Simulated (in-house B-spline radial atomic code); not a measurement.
# Ds⁶⁺: ionisation energy by several methods

One table from this session's results is given with a row withheld; the runs are named, their logs left out.

The numbers are computed with in-house B-spline radial atomic code version 1 (non-relativistic, several functionals, spin-polarised, exact exchange averaged over the configuration; spherical all-electron atom at the radial basis limit), except any that are marked as measured or tabulated.

**The atom as given**

| Quantity | Value |
| --- | --- |
| element | darmstadtium (Z = 110) |
| charge | +6 |
| electrons | 104 |
| configuration | [Rn] 5f14 6d4 |
| nucleus | point |

The outer shells:

[Rn] 5f14 6d4
```
[Rn] core
5f [↑↓][↑↓][↑↓][↑↓][↑↓][↑↓][↑↓]
6d [↑ ][↑ ][↑ ][↑ ][  ]
```

Where spins are not typed, each open shell is filled with up spins first.

The configuration is taken from the isoelectronic series, and need not be the lowest at this charge.

The first run:

The run's settings:

```ini
Z = 110
electrons = 104.0
configuration = [Rn] 5f14 6d4
hamiltonian = nr
method = wb97x
spin_polarised = True
exact_exchange = averaged over the configuration
```

The run is started by

```sh
$ python run_scf.py task.json out
```

One command runs all members of the session, one after another, from task.json.

Steps of the session up to this table: ωB97X, a range-separated hybrid; TPSSh, a global hybrid; B3LYP, a global hybrid; HSE06, a range-separated hybrid; BHandHLYP, a global hybrid.

One of the session's tables, all rows but one given; the rest of the session is left out.

| method | ΔSCF (eV) |
| --- | --- |
| TPSSh | 85.701 |
| B3LYP | ? |
| BHandHLYP | 85.664 |
| ωB97X | 85.380 |
| HSE06 | 85.744 |

**Question.** Estimate the row for B3LYP.

As computed: ΔSCF (eV): 85.619. In the column «ΔSCF (eV)» it lies between ωB97X (85.380) and BHandHLYP (85.664).

Caveats from the session: Relativistic terms that a run leaves out are large in so heavy an atom.

Time and hardware: 5 timed runs behind this took 0.89 to 4.5 s of wall time each (median 0.99 s), on one thread (processor not recorded).
